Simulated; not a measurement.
# FeSi2 (Linzhiite) (P4/mmm): a series of runs

One crystal, FeSi2 (Linzhiite), is run at these levels: PBEsol+U; tasks: band structure.

Program: an electronic-structure code. These are calculated values, not measurements. Logs are shortened: lines on timing, memory, paths and dates and some standing lists are left out, and cuts for length are marked.

### 1 Starting point

The structure is tetragonal, space group P4/mmm (No. 123). The conventional cell has a = 2.684 Å, b = 2.684 Å, c = 5.128 Å, α = 90.00°, β = 90.00°, γ = 90.00°. Fe (site symmetry 4/mmm) is surrounded by 8 Si at 2.35 Å and 4 Fe at 2.68 Å. Around Si (site symmetry 4mm) lie 4 Fe at 2.35 Å and 5 Si at 2.36 to 2.68 Å.

### 2 Band structure, PBEsol+U, collinear spin, ferromagnetic start

The input, input.yaml:

```yaml
crystal:
  lattice:
    - [2.684, 0.0, 0.0]
    - [0.0, 2.684, 0.0]
    - [0.0, 0.0, 5.128]
  atoms:
    - { symbol: Fe, position: [0.0, 0.0, 0.0], spin: 3.0 }
    - { symbol: Si, position: [0.5, 0.5, 0.73] }
    - { symbol: Si, position: [0.5, 0.5, 0.27] }
hamiltonian:
  xc: pbesol
  pseudopotentials: { kind: paw }
  hubbard: { sites: [{ species: Fe, l: d, u_eff: 3.0 }] }
magnetization:
  spin_polarized: true
kpoints:
  mp_grid: { grid: [10, 10, 5] }
  band_path:
    path:
      - [[0.0, 0.0, 0.0], [0.0, 0.5, 0.0], [0.5, 0.5, 0.0], [0.0, 0.0, 0.0], [0.0, 0.0, 0.5], [0.0, 0.5, 0.5], [0.5, 0.5, 0.5], [0.0, 0.0, 0.5]]
      - [[0.0, 0.5, 0.0], [0.0, 0.5, 0.5]]
      - [[0.5, 0.5, 0.0], [0.5, 0.5, 0.5]]
    npoints: 14
scf:
  occupations: { method: fermi_dirac, width: 0.05 }
  n_extra_bands: 7
output:
  forces: true
  stress: true
  eigenvalues: true
  fatbands: false
  write_density: true
  write_potential: true
  elf: true
  volumetric_format: npy
```

Potentials or basis: built-in PAW.

Command:

```
dft run input.yaml --threads 2 --pin off --max-ram 5632MiB --backend cpu --events-out ev --progress --plain --runs-dir out
```

What it wrote:

```text
Warning: RAYON_NUM_THREADS=2 ignored (pool sized by the plan → 2); use --threads N
Fe: projections on atomic orbitals take those of the free atom [Ne] 3s2 3p6 3d6 4s2, of charge +0.00 (hamiltonian.pseudopotentials.projection_atoms); the dataset's partial waves leave at most 1.1e-6 of an orbital's norm unspanned inside its sphere
Si: projections on atomic orbitals take those of the free atom [Ne] 3s2 3p2, of charge +0.00 (hamiltonian.pseudopotentials.projection_atoms); the dataset's partial waves leave at most 6.1e-8 of an orbital's norm unspanned inside its sphere
scf.n_extra_bands = 7 over 12 filled bands (N_el = 24.0): the run solves 19 bands
Engine: dft, x86_64-unknown-linux-gnu
Pseudopotentials: kind: paw
Pseudopotential: Fe, paw, valence charge 16, recommended cutoff 420 eV (normal), Fe.paw
Pseudopotential: Si, paw, valence charge 4, recommended cutoff 420 eV (normal), Si.paw
Functional definition: PBEsol
  exchange = pbesol_x
  correlation = pbesol_c
Crystal: 3 atoms, lattice volume = 36.941 Å³
Basis set: ecut = 420 eV, 741 PW (Γ), exchange–correlation on 36×36×72 points (8 copies of the dense FFT grid, shifted against one another)
Bands: 19, of which v1, the nominal top of the filled ones, is band 12 counted from 1 (11 counted from 0)
Symmetry: 16 space group operations
Space group: P4/mmm (ITA 123), of the structure as read, at distance tolerance 3.3e-5 Å
Magnetic group: BNS 123.339 (UNI 999), of the structure as read, at distance tolerance 3.3e-5 Å
k-points: 63 of 500
Non-local potential: Fe, projectors of the file, l = 0: 3, l = 1: 2, l = 2: 3, l = 3: 1
Non-local potential: Si, projectors of the file, l = 0: 2, l = 1: 2, l = 2: 2
PAW form: soft (Blöchl's): semilocal exchange-correlation on the pseudo side does not see the compensation charge
PAW frozen core: Fe, regenerated for the run's functional, and the local potential with it (the file was generated under x = pbe(κ = 0.804, μ = 0.2195149727645171), c = pbe(β = 0.06672455060314922))
PAW frozen core: Si, regenerated for the run's functional, and the local potential with it (the file was generated under x = pbe(κ = 0.804, μ = 0.2195149727645171), c = pbe(β = 0.06672455060314922))
PAW one-centre angular grid: Fe, 590 points (default); XC on 64 Gauss nodes
PAW one-centre angular grid: Si, 110 points (default); XC on 64 Gauss nodes
Initial density: superposition of atomic densities (chi_scale 0.1, normalization cell)
Starting moments: Σ|m| = 3 μB on 1 of 3 sites
Initial wavefunctions: pseudopotential atomic-orbital guess
Functional: x = pbesol(κ = 0.804, μ = 0.12345679012345678), c = pbesol(β = 0.046)
SCF iter   1: F=—  HF=-5690.563605 eV  |F-HF|=—  |Δ(HF+E_count)|=         —  Δρ=1.10e-1 (↑4.68e-2 ↓1.10e-1)  dr2=7.44e0  dr2_m=1.76e0  M=1.346 μB ∫|m|=1.870 μB  β_m=0.30  ethr=3.10e-3  ⟨swp⟩=5.9  Hψ=12137  notcnv=0
preconditioner: auto → none  [metal: Δε(μ)=0.004 eV  Ē_g=10.518 eV  σ=0.050 eV  W_gap=0.02  n_scr=8 (ndim 8)  ℏωp=24.4 eV  f_vac=0.000  D(μ)=1.79/eV (n_scr^D=16)  sad-step TF]
SCF iter   2: F=—  HF=-5690.414952 eV  |F-HF|=—  |Δ(HF+E_count)|=   1.49e-1  Δρ=6.52e-2 (↑6.52e-2 ↓4.54e-2)  dr2=1.98e0  dr2_m=8.14e-1  M=1.389 μB ∫|m|=1.954 μB  β_m=0.30  ethr=3.10e-3  ⟨swp⟩=2.6  Hψ=4912  notcnv=0  defer=206
SCF iter   3: F=—  HF=-5690.082002 eV  |F-HF|=—  |Δ(HF+E_count)|=   3.33e-1  Δρ=4.04e-2 (↑4.04e-2 ↓3.43e-2)  dr2=2.09e-1  dr2_m=4.24e-1  M=1.355 μB ∫|m|=1.955 μB  β_m=0.30  ethr=3.10e-3  ⟨swp⟩=2.7  Hψ=4178  notcnv=0  defer=201
SCF iter   4: F=—  HF=-5690.141118 eV  |F-HF|=—  |Δ(HF+E_count)|=   5.91e-2  Δρ=2.92e-2 (↑2.91e-2 ↓2.92e-2)  dr2=3.85e-2  dr2_m=2.76e-1  M=1.305 μB ∫|m|=1.899 μB  β_m=0.30  ethr=8.69e-4  ⟨swp⟩=2.4  Hψ=4020  notcnv=0  defer=193
SCF iter   5: F=—  HF=-5690.200850 eV  |F-HF|=—  |Δ(HF+E_count)|=   5.97e-2  Δρ=2.44e-2 (↑2.44e-2 ↓2.24e-2)  dr2=2.92e-3  dr2_m=1.85e-1  M=1.274 μB ∫|m|=1.846 μB  β_m=0.30  ethr=1.60e-4  ⟨swp⟩=2.1  Hψ=4009  notcnv=0  defer=193
SCF iter   6: F=—  HF=-5690.245693 eV  |F-HF|=—  |Δ(HF+E_count)|=   4.48e-2  Δρ=2.18e-2 (↑1.94e-2 ↓2.18e-2)  dr2=3.24e-3  dr2_m=1.43e-1  M=1.234 μB ∫|m|=1.775 μB  β_m=0.30  ethr=1.22e-5  ⟨swp⟩=2.1  Hψ=3618  notcnv=0  defer=193
SCF iter   7: F=—  HF=-5690.278734 eV  |F-HF|=—  |Δ(HF+E_count)|=   3.30e-2  Δρ=1.94e-2 (↑1.94e-2 ↓1.38e-2)  dr2=1.79e-2  dr2_m=9.28e-2  M=1.223 μB ∫|m|=1.743 μB  β_m=0.30  ethr=1.22e-5  ⟨swp⟩=2.3  Hψ=4265  notcnv=0  defer=192
SCF iter   8: F=—  HF=-5690.297417 eV  |F-HF|=—  |Δ(HF+E_count)|=   1.87e-2  Δρ=1.67e-2 (↑1.35e-2 ↓1.67e-2)  dr2=5.39e-3  dr2_m=7.74e-2  M=1.194 μB ∫|m|=1.679 μB  β_m=0.30  ethr=1.22e-5  ⟨swp⟩=2.3  Hψ=4086  notcnv=0  defer=192
Mixer restart at iter 8: flushing history
spin-set hold released at iteration 8 (site moments contracting): the magnetisation degrees of freedom join the quasi-Newton model from the next iteration; the mixer history was flushed
SCF iter   9: F=—  HF=-5690.313903 eV  |F-HF|=—  |Δ(HF+E_count)|=   1.65e-2  Δρ=1.44e-2 (↑1.44e-2 ↓1.01e-2)  dr2=9.04e-3  dr2_m=5.00e-2  M=1.190 μB ∫|m|=1.656 μB  β_m=0.65  ethr=1.22e-5  ⟨swp⟩=2.1  Hψ=4102  notcnv=0  defer=192
[... 74 lines left out ...]
SCF iter  15: F=—  HF=-5690.506869 eV  |F-HF|=—  |Δ(HF+E_count)|=   5.45e-5  Δρ=2.26e-3 (↑2.26e-3 ↓1.67e-3)  dr2=1.89e-4  dr2_m=1.21e-3  M=0.164 μB ∫|m|=0.309 μB  β_m=0.36  ethr=1.52e-6  ⟨swp⟩=2.0  Hψ=12624  notcnv=0  defer=732
SCF iter  16: F=—  HF=-5690.507555 eV  |F-HF|=—  |Δ(HF+E_count)|=   6.86e-4  Δρ=2.87e-4 (↑2.87e-4 ↓2.77e-4)  dr2=1.76e-5  dr2_m=2.20e-5  M=0.163 μB ∫|m|=0.281 μB  β_m=0.60  ethr=7.86e-7  ⟨swp⟩=2.1  Hψ=13833  notcnv=0  defer=732
SCF iter  17: F=—  HF=-5690.507345 eV  |F-HF|=—  |Δ(HF+E_count)|=   2.10e-4  Δρ=1.49e-3 (↑1.49e-3 ↓1.07e-3)  dr2=1.26e-4  dr2_m=5.19e-4  M=0.162 μB ∫|m|=0.258 μB  β_m=0.60  ethr=7.35e-8  ⟨swp⟩=3.0  Hψ=17038  notcnv=0  defer=732
SCF iter  18: F=—  HF=-5690.507615 eV  |F-HF|=—  |Δ(HF+E_count)|=   2.70e-4  Δρ=1.76e-4 (↑1.76e-4 ↓1.56e-4)  dr2=3.83e-6  dr2_m=8.54e-6  M=0.163 μB ∫|m|=0.280 μB  β_m=0.62  ethr=7.35e-8  ⟨swp⟩=2.7  Hψ=16957  notcnv=0  defer=732
SCF iter  19: F=—  HF=-5690.507621 eV  |F-HF|=—  |Δ(HF+E_count)|=   5.57e-6  Δρ=3.11e-5 (↑2.54e-5 ↓3.11e-5)  dr2=4.07e-8  dr2_m=2.38e-7  M=0.163 μB ∫|m|=0.278 μB  β_m=0.81  ethr=4.17e-10  ⟨swp⟩=12.6  Hψ=71084  notcnv=0
iter 20 did not close the SCF: its close was put off for a magnetic moment that had not settled (scf_convergence_deferred on its scf_iter line)
SCF iter  20: F=-5690.507621 eV  HF=-5690.507621 eV  |F-HF|=7.07e-9  |Δ(HF+E_count)|=   5.29e-7  Δρ=6.51e-6 (↑6.27e-6 ↓6.51e-6)  dr2=8.52e-9  dr2_m=1.22e-8  M=0.163 μB ∫|m|=0.278 μB  β_m=0.88  ethr=1.70e-10  ⟨swp⟩=8.5  Hψ=51435  notcnv=0
iter 21 did not close the SCF: its close was put off for a magnetic moment that had not settled (scf_convergence_deferred on its scf_iter line)
SCF iter  21: F=-5690.507621 eV  HF=-5690.507621 eV  |F-HF|=1.79e-8  |Δ(HF+E_count)|=   2.80e-8  Δρ=3.53e-6 (↑2.25e-6 ↓3.53e-6)  dr2=1.97e-8  dr2_m=3.52e-10  M=0.163 μB ∫|m|=0.278 μB  β_m=0.73  ethr=3.55e-11  ⟨swp⟩=5.0  Hψ=47852  notcnv=0
iter 22 did not close the SCF: its close was put off for a magnetic moment that had not settled (scf_convergence_deferred on its scf_iter line)
SCF iter  22: F=-5690.507621 eV  HF=-5690.507621 eV  |F-HF|=4.21e-8  |Δ(HF+E_count)|=   4.17e-9  Δρ=6.25e-6 (↑6.25e-6 ↓4.84e-6)  dr2=4.39e-8  dr2_m=2.60e-10  M=0.163 μB ∫|m|=0.278 μB  β_m=0.48  ethr=3.55e-11  ⟨swp⟩=5.0  Hψ=46981  notcnv=0  recentre
SCF iter  23: F=-5690.507621 eV  HF=-5690.507621 eV  |F-HF|=1.92e-9  |Δ(HF+E_count)|=   4.43e-9  Δρ=1.26e-6 (↑7.03e-7 ↓1.26e-6)  dr2=2.15e-9  dr2_m=5.94e-11  M=0.163 μB ∫|m|=0.278 μB  ethr=3.55e-11  ⟨swp⟩=5.1  Hψ=46128  notcnv=0
SCF 2 converged in 23 iterations: F = -5690.507621 eV  dr2 = 2.15e-9
an SCF from ferromagnetic starting moments (3.00, 0.00, 0.00 Bohr magnetons, atom by atom) closed no lower than the state that the run had reached (+0.00 meV in free energy), which stands; the SCF set out from the atoms and, under a Hubbard term, can stand on another filling of the shells than the run's state, so that by this SCF it is not known whether that order lies lower
NSCF: frozen V_eff on 129 k-points
SCF converged after 62 iterations
Magnetization: -0.1632 μB (11.9184 up, 12.0816 down)
Absolute magnetization: 0.2783 μB (∫|ρ↑−ρ↓|, with the PAW one-centre terms)
Spin contamination: 0.0119 ħ² per cell (⟨S²⟩ above its minimum at these occupations)
Per-site moments (μB) at R_I (Å): [(-0.20731052876881226, 0.9690620106118083), (0.011944859947870833, 0.9690620106118083), (0.011944859947870819, 0.9690620106118083)]
Free energy (F): -5690.507621 eV
Harris-Foulkes:  -5690.507621 eV  (|F-HF|=0.00e0)
Internal energy: -5690.502069 eV  (E = F + TS)
E sigma→0 (E₀):  -5690.504845 eV
Entropy (-TS):   -0.005552 eV (-1.851 meV/atom)
Fermi energy:    14.139520 eV
--- Per-component energies (eV) ---
  E_band       = -223.043932
  E_kinetic    = 448.974996
  E_local      = -3533.157064  (includes V_loc(G=0)·N_el)
  E_nonlocal   = 265.350520
  E_hartree    = 1577.884788
  E_xc         = -232.556862
  E_vxc        = -253.222250  (∫ρ·V_xc dr)
  E_hubbard    = 2.797343  (on-site DFT+U / exact-exchange correction)
  E_vhub       = -5.358577  (the Hubbard potential's part of the band-sum identity)
  E_paw        = -2331.934710  (= ΣΔE_a)
  E_vpaw       = -301.401808  (= ΣTr[D̂ρ^β])
  E_aug_tail   = 0.000802  (compensation charges beyond the density's cutoff)
  E_ewald      = -1888.104205
  E_core_change = 0.242323  (= ΣΔE_core)
  E_smearing   = -0.005552  (= −TS)
  E_closure    = -0.000000  (closes the sum)
  Σ components = -5690.507621   (vs F -5690.507621, Δ=0.00e0)
--- Forces (eV/Å), atoms counted from 1 ---
  atom   1  Fe    -0.00000000     0.00000000     0.00000000
  atom   2  Si     0.00000000     0.00000000    -0.10705758
  atom   3  Si     0.00000000     0.00000000     0.10705758
  max |Σ_I F_I| component: 1.39e-17 eV/Å
--- Stress (GPa, compression-positive) ---
       -2.555543       0.000000       0.000000
        0.000000      -2.555543       0.000000
        0.000000       0.000000      -4.007347
  P = ⅓ Tr σ = -3.0395 GPa (-30.395 kbar)
--- Band table (eV; the first three rows and the last of 126) ---
  k-point 0 ↑: bands = ["-71.8888", "-38.1870", "-38.1870", "-37.9868", "0.2639", "5.0235", "6.2077", "11.1925", "12.4391", "12.4899", "12.4899", "13.1027", "18.7771", "18.7771", "20.6426", "21.4722", "22.3110", "22.3369", "23.8257"]
  k-point 1 ↑: bands = ["-71.8888", "-38.1870", "-38.1870", "-37.9868", "0.4864", "3.7077", "7.7265", "11.2003", "12.3541", "12.4748", "12.4748", "13.1028", "18.8490", "19.0287", "19.0287", "21.0307", "22.6463", "22.6463", "22.8014"]
  k-point 2 ↑: bands = ["-71.8888", "-38.1870", "-38.1870", "-37.9869", "1.1368", "2.2749", "9.5001", "11.2129", "12.0118", "12.4508", "12.4508", "13.1031", "17.0420", "19.6806", "19.6806", "20.6230", "21.2716", "21.2716", "23.2864"]
  k-point 62 ↓: bands = ["-72.1141", "-38.6058", "-38.6058", "-38.0970", "6.3510", "8.7456", "8.7456", "9.8082", "10.8481", "10.8481", "12.0577", "14.1731", "14.6102", "14.6102", "15.5477", "16.6260", "18.1858", "18.4291", "21.7708"]
Occupation matrices written to <dir>
```

Wall time 1.8 min (2 threads of AMD EPYC 7R43 (Zen 3), shared host); peak memory 0.71 GiB.

What came out:

```yaml
Free_energy: -5690.5076 eV
Pressure: -3.0 GPa
Largest_force: 0.107 eV/Å
Band_gap_on_the_k_mesh: none (metal or under the smearing width)
Net_moment: -0.16 μB per cell
Absolute_moment: 0.28 μB per cell
Site_moments: Fe -0.21; Si +0.01 μB
```

Forces in eV/Å, atoms in the order of the input:
```
Fe   0.000  0.000  0.000
Si   0.000  0.000 -0.107
Si   0.000  0.000  0.107
```

Stress tensor (GPa, compression positive):
```
-2.56  0.00  0.00
 0.00 -2.56  0.00
 0.00  0.00 -4.01
```

Levels at the corners of the path, in eV from the Fermi level:
Spin up:
| point | band 10 | band 11 | band 12 | band 13 | band 14 | band 15 |
| --- | --- | --- | --- | --- | --- | --- |
| Γ | -1.65 | -1.65 | -1.04 | 4.64 | 4.64 | 6.50 |
| X | -2.98 | -2.51 | -1.23 | 0.40 | 1.50 | 2.71 |
| M | -3.22 | -2.30 | 0.47 | 1.05 | 2.81 | 3.11 |
| Γ | -1.65 | -1.65 | -1.04 | 4.64 | 4.64 | 6.50 |
| Z | -1.69 | -1.69 | -1.04 | 2.62 | 5.76 | 5.76 |
| R | -2.51 | -2.33 | -1.25 | 1.17 | 2.35 | 5.01 |
| A | -3.21 | -1.84 | 0.40 | 0.40 | 1.05 | 1.28 |
| Z | -1.69 | -1.69 | -1.04 | 2.62 | 5.76 | 5.76 |
| X | -2.98 | -2.51 | -1.23 | 0.40 | 1.50 | 2.71 |
| R | -2.51 | -2.33 | -1.25 | 1.17 | 2.35 | 5.01 |
| M | -3.22 | -2.30 | 0.47 | 1.05 | 2.81 | 3.11 |
| A | -3.21 | -1.84 | 0.40 | 0.40 | 1.05 | 1.28 |
Spin down:
```tsv
point	band 10	band 11	band 12	band 13	band 14	band 15
Γ	-1.80	-1.80	-1.17	4.66	4.66	6.52
X	-3.39	-2.62	-1.39	-0.05	1.39	2.38
M	-3.23	-2.46	0.03	0.50	2.70	3.09
Γ	-1.80	-1.80	-1.17	4.66	4.66	6.52
Z	-1.84	-1.84	-1.17	2.49	5.79	5.79
R	-2.70	-2.61	-1.41	0.48	2.37	4.97
A	-3.19	-2.03	0.03	0.30	0.30	1.29
Z	-1.84	-1.84	-1.17	2.49	5.79	5.79
X	-3.39	-2.62	-1.39	-0.05	1.39	2.38
R	-2.70	-2.61	-1.41	0.48	2.37	4.97
M	-3.23	-2.46	0.03	0.50	2.70	3.09
A	-3.19	-2.03	0.03	0.30	0.30	1.29
```

Eigenvalues of the final occupation matrices:
| site | spin | trace | eigenvalues |
| --- | --- | --- | --- |
| site 1 | 1 | 3.54 | 0.46 0.74 0.76 0.76 0.82 |
| site 1 | 2 | 3.76 | 0.64 0.76 0.77 0.77 0.83 |

Caveat: the magnetic or orbital state may not be the lowest; the PAW data sets come from PBE, with cores solved anew for the run's functional, which leaves a small shift of forces and pressure; the U is typed as a test and isn't derived for this compound; the starting moments weren't kept. The state reached can hang on the start; a lower one may exist.

(Continued in part 2 of 2.)
